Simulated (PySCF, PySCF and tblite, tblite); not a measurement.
# C₆H₁₁BSe: a path driven as ring inversion, and NMR exchange, part 4 of 4

PySCF and tblite. Atoms count from 0.

## 22. Single-point energy, saddle of leg 3: PBE0/pcSseg-1

Job settings and geometry (Å):

```
{"job": {"kind": "sp", "xc": "PBE0", "basis": "pcSseg-1", "grid": 0, "pop": false}, "charge": 0, "multiplicity": 1}
B     -1.158747    -2.064861    -0.719823
C     -0.421822    -0.742515    -0.309576
C      1.088836    -0.899999    -0.081845
C      1.936524     0.330221    -0.172923
C      1.625391     1.578244    -0.489117
Se    -0.096772     2.312388    -0.886830
C     -1.117163     1.583712     0.636586
C     -1.068245     0.061659     0.830284
H     -0.578083    -2.908561    -1.283506
H     -2.303737    -2.189349    -0.521470
H     -0.542947    -0.152129    -1.237183
H      1.254329    -1.357147     0.900296
H      1.491259    -1.604724    -0.817628
H      2.984465     0.130013     0.031338
H      2.403959     2.325743    -0.569627
H     -0.748140     2.109068     1.519516
H     -2.135518     1.926865     0.441443
H     -0.521233    -0.154355     1.750449
H     -2.092355    -0.284271     0.979617
```

Log:

```text
final grid: 16872 points
cycle   1  E = -2660.6204440415  dE = -1.402e-01  |g| = 7.461e-01  |ddm| = 4.135e+00
cycle   2  E = -2660.6150193505  dE =  5.425e-03  |g| = 5.698e-01  |ddm| = 7.843e-01
cycle   3  E = -2660.6592140180  dE = -4.419e-02  |g| = 1.748e-01  |ddm| = 6.375e-01
cycle   4  E = -2660.6667226353  dE = -7.509e-03  |g| = 3.827e-02  |ddm| = 2.435e-01
cycle   5  E = -2660.6670666510  dE = -3.440e-04  |g| = 1.530e-02  |ddm| = 4.897e-02
cycle   6  E = -2660.6671238466  dE = -5.720e-05  |g| = 2.680e-03  |ddm| = 1.398e-02
cycle   7  E = -2660.6671253383  dE = -1.492e-06  |g| = 1.108e-03  |ddm| = 3.626e-03
cycle   8  E = -2660.6671256680  dE = -3.297e-07  |g| = 2.059e-04  |ddm| = 1.367e-03
cycle   9  E = -2660.6671256775  dE = -9.579e-09  |g| = 5.797e-05  |ddm| = 2.655e-04
cycle  10  E = -2660.6671256784  dE = -8.195e-10  |g| = 1.872e-05  |ddm| = 8.776e-05
converged SCF energy = -2660.6671256784
```

Run time: 7 s. Hardware: 1 thread of Arm Neoverse V2, shared host; peak memory 0.77 GiB.

In short: HOMO -5.95 eV, LUMO -1.33 eV; dipole 1.49 D.

The input is unsound on purpose (integration grid far too coarse), so these values are not to be used.

**Single-point energy, minimum 3: PBE0/pcSseg-1**

Job settings and geometry (Å):

```
{"job": {"kind": "sp", "xc": "PBE0", "basis": "pcSseg-1", "grid": 0, "pop": false}, "charge": 0, "multiplicity": 1}
B     -1.275814    -1.948312    -0.659497
C     -0.395638    -0.706049    -0.285186
C      1.111820    -0.962999    -0.195858
C      1.965141     0.266661    -0.194742
C      1.654215     1.552717    -0.298457
Se     0.010468     2.505385    -0.535284
C     -1.346958     1.498665     0.511298
C     -0.852561     0.129684     0.925688
H     -0.831699    -2.801486    -1.323791
H     -2.395605    -1.997415    -0.327647
H     -0.530832    -0.076351    -1.184026
H      1.328869    -1.537539     0.711550
H      1.433573    -1.581693    -1.040016
H      3.023479     0.042158    -0.100674
H      2.458736     2.278630    -0.325755
H     -1.594095     2.119570     1.375244
H     -2.224864     1.424988    -0.133985
H     -0.021304     0.248811     1.624459
H     -1.659263    -0.372957     1.465224
```

Log:

```text
final grid: 16872 points
cycle   1  E = -2660.6212587653  dE = -1.355e-01  |g| = 7.429e-01  |ddm| = 4.099e+00
cycle   2  E = -2660.6156455724  dE =  5.613e-03  |g| = 5.663e-01  |ddm| = 7.604e-01
cycle   3  E = -2660.6590856044  dE = -4.344e-02  |g| = 1.798e-01  |ddm| = 6.263e-01
cycle   4  E = -2660.6671171583  dE = -8.032e-03  |g| = 4.209e-02  |ddm| = 2.497e-01
cycle   5  E = -2660.6675388279  dE = -4.217e-04  |g| = 1.703e-02  |ddm| = 5.275e-02
cycle   6  E = -2660.6676097357  dE = -7.091e-05  |g| = 2.570e-03  |ddm| = 1.545e-02
cycle   7  E = -2660.6676111085  dE = -1.373e-06  |g| = 1.176e-03  |ddm| = 3.719e-03
cycle   8  E = -2660.6676114775  dE = -3.690e-07  |g| = 1.732e-04  |ddm| = 1.377e-03
cycle   9  E = -2660.6676114839  dE = -6.396e-09  |g| = 5.451e-05  |ddm| = 2.392e-04
cycle  10  E = -2660.6676114846  dE = -7.094e-10  |g| = 1.572e-05  |ddm| = 9.423e-05
converged SCF energy = -2660.6676114846
```

Run time: 7 s. Hardware: 1 thread of Arm Neoverse V2, shared host; peak memory 0.77 GiB.

This run: HOMO -5.85 eV, LUMO -1.41 eV; dipole 1.44 D.

The input is unsound on purpose (integration grid far too coarse), so these values are not to be used.

## 23. Single-point energy, saddle of leg 4: PBE0/pcSseg-1

Job settings and geometry (Å):

```
{"job": {"kind": "sp", "xc": "PBE0", "basis": "pcSseg-1", "grid": 0, "pop": false}, "charge": 0, "multiplicity": 1}
B     -1.185374    -2.078539    -0.571576
C     -0.427054    -0.735540    -0.257811
C      1.098495    -0.892081    -0.139496
C      1.946324     0.300666    -0.463412
C      1.755276     1.602113    -0.285456
Se     0.388123     2.662074     0.497573
C     -1.241587     1.551639     0.541804
C     -1.019607     0.094190     0.896794
H     -0.646020    -2.940547    -1.147391
H     -2.313972    -2.196051    -0.291284
H     -0.603898    -0.170289    -1.189666
H      1.337686    -1.216050     0.880061
H      1.415547    -1.699080    -0.803557
H      2.900511     0.031555    -0.904941
H      2.548638     2.282655    -0.575720
H     -1.865595     2.046624     1.290006
H     -1.727445     1.649762    -0.431962
H     -0.369504     0.024490     1.772164
H     -1.990545    -0.317589     1.183869
```

Log:

```text
final grid: 16872 points
cycle   1  E = -2660.6204683337  dE = -1.429e-01  |g| = 7.473e-01  |ddm| = 4.084e+00
cycle   2  E = -2660.6113671853  dE =  9.101e-03  |g| = 5.844e-01  |ddm| = 7.830e-01
cycle   3  E = -2660.6588843054  dE = -4.752e-02  |g| = 1.890e-01  |ddm| = 6.510e-01
cycle   4  E = -2660.6678750919  dE = -8.991e-03  |g| = 4.761e-02  |ddm| = 2.594e-01
cycle   5  E = -2660.6684126549  dE = -5.376e-04  |g| = 1.792e-02  |ddm| = 5.550e-02
cycle   6  E = -2660.6684917772  dE = -7.912e-05  |g| = 2.592e-03  |ddm| = 1.672e-02
cycle   7  E = -2660.6684931908  dE = -1.414e-06  |g| = 1.264e-03  |ddm| = 3.962e-03
cycle   8  E = -2660.6684936171  dE = -4.263e-07  |g| = 1.894e-04  |ddm| = 1.487e-03
cycle   9  E = -2660.6684936250  dE = -7.920e-09  |g| = 5.843e-05  |ddm| = 2.616e-04
cycle  10  E = -2660.6684936259  dE = -8.768e-10  |g| = 1.842e-05  |ddm| = 9.755e-05
converged SCF energy = -2660.6684936259
```

Run time: 7 s. Hardware: 1 thread of Arm Neoverse V2, shared host; peak memory 0.77 GiB.

In short: HOMO -5.86 eV, LUMO -1.51 eV; dipole 1.26 D.

The input is unsound on purpose (integration grid far too coarse), so these values are not to be used.

## 24. Second level: PBE0/pcSseg-1 + D3(BJ)

Job settings and geometry (Å):

```
{"job": {"smiles": "BC1CC=C[Se]CC1", "charge": 0, "mult": 1, "motion": "ring", "what": "7-membered ring", "atoms": [1, 2, 3, 4, 5, 6, 7], "ring": [1, 2, 3, 4, 5, 6, 7], "study": "path", "level": {"kind": "nmr", "xc": "PBE0", "basis": "pcSseg-1", "bad": "integration grid far too coarse", "grid": 0}, "fields": [60, 300, 900], "first": 0, "seed": 885, "kind": "pathvar"}, "charge": 0, "multiplicity": 1}
B     -0.194361    -1.735672     0.942217
C     -0.442902    -0.961457    -0.406079
C      0.835937    -0.453589    -1.110200
C      1.818386     0.193824    -0.185505
C      1.706453     1.424537     0.290518
Se     0.182458     2.532174    -0.028933
C     -1.205566     1.270709     0.593961
C     -1.526969     0.126210    -0.352997
H      0.800386    -2.326509     1.103123
H     -1.033144    -1.785400     1.755270
H     -0.855217    -1.746490    -1.062143
H      1.326400    -1.291486    -1.607743
H      0.547422     0.277995    -1.873267
H      2.684420    -0.393215     0.092700
H      2.464587     1.879285     0.912014
H     -0.870101     0.896288     1.562499
H     -2.085615     1.901651     0.737418
H     -2.462241    -0.329701    -0.014901
H     -1.700137     0.530096    -1.355413
```

Log:

```text
stationary points (kcal/mol above the start)
  n  kind          group   xTB      DFT    lowest mode
  0  minimum      C1       0.00     0.00      84.4
  1  saddle       C1       7.38     8.40    -124.2
  2  intermediate C1       0.04     2.70      71.9
  3  intermediate C1       0.04     0.94      91.8
  4  saddle       C1       4.18     4.70    -121.8
  5  intermediate C1       2.71     4.36      48.1
  6  saddle       C1       3.79     4.08     -56.8
  7  minimum      C1       1.01     1.28      78.5

GFN2-xTB energies: T/K, barrier G, reaction G (kcal/mol), k forward, k back (1/s)
 150.00     7.30     0.85       73.1   1.26e+03
 200.00     7.35     0.82   3.84e+04   3.06e+05
 250.00     7.43     0.80   1.65e+06   8.21e+06
 298.15     7.53     0.77   1.86e+07   6.84e+07
 350.00     7.66     0.74   1.19e+08   3.47e+08
 400.00     7.79     0.72   4.49e+08    1.1e+09
 500.00     8.11     0.66   2.81e+09   5.46e+09

PBE0/pcSseg-1 + D3(BJ) energies: T/K, barrier G, reaction G (kcal/mol), k forward, k back (1/s)
 150.00     8.32     1.12       2.36       99.8
 200.00     8.38     1.09   2.93e+03   4.56e+04
 250.00     8.46     1.06    2.1e+05   1.79e+06
 298.15     8.56     1.04   3.32e+06   1.91e+07
 350.00     8.68     1.01   2.76e+07   1.18e+08
 400.00     8.82     0.98   1.25e+08   4.31e+08
 500.00     9.14     0.93   1.03e+09   2.61e+09
```

It took 5.1 min on 1 thread of Arm Neoverse V2, shared host; peak memory 1 GiB. This counts the runs that the step sums up.

This level is unsound on purpose: integration grid far too coarse. Its values are not to be used.

Barriers by level (kcal/mol; entropies in cal/(mol K)). Zero-point and thermal terms come from xTB in every row. ΔG‡ leaves symmetry out; the rate counts one path and all 3 saddles; effective ΔG‡, where given, is the barrier that would give that rate by Eyring's equation alone:

```
                 level   ΔE‡  with zero-point   ΔH‡   ΔS‡  ΔG‡ (298 K)  ΔE of reaction  k at 298 K (1/s)  effective ΔG‡
              GFN2-xTB  7.38             7.30  6.94  -2.0         7.53            1.01           1.9e+07           7.54
PBE0/pcSseg-1 + D3(BJ)  8.40             8.32  7.97  -2.0         8.56            1.28           3.3e+06           8.56
```

## 25. Summary of results

What follows sums up all 4 parts.

| quantity | value |
| --- | --- |
| barrier (PBE0/pcSseg-1 + D3(BJ)) | ΔE‡ 9.0, ΔG‡(298 K) 9.2 kcal/mol |
| barrier (GFN2-xTB) | ΔE‡ 7.4 kcal/mol |
| rate at 298 K | 1.2e+06 s⁻¹ |
| end of the path | 1.3 kcal/mol from the start |

A saddle search ended well below the top of its band, so the motion through it may differ from the one first driven. The barrier is 9.0 kcal/mol at the DFT level (xTB: 7.4); with thermal terms and the count of paths the DFT value gives a rate of 1.2e+06 s⁻¹ at 298 K. An error of 1.4 kcal/mol changes that rate tenfold. Low legs of the path were not refined.
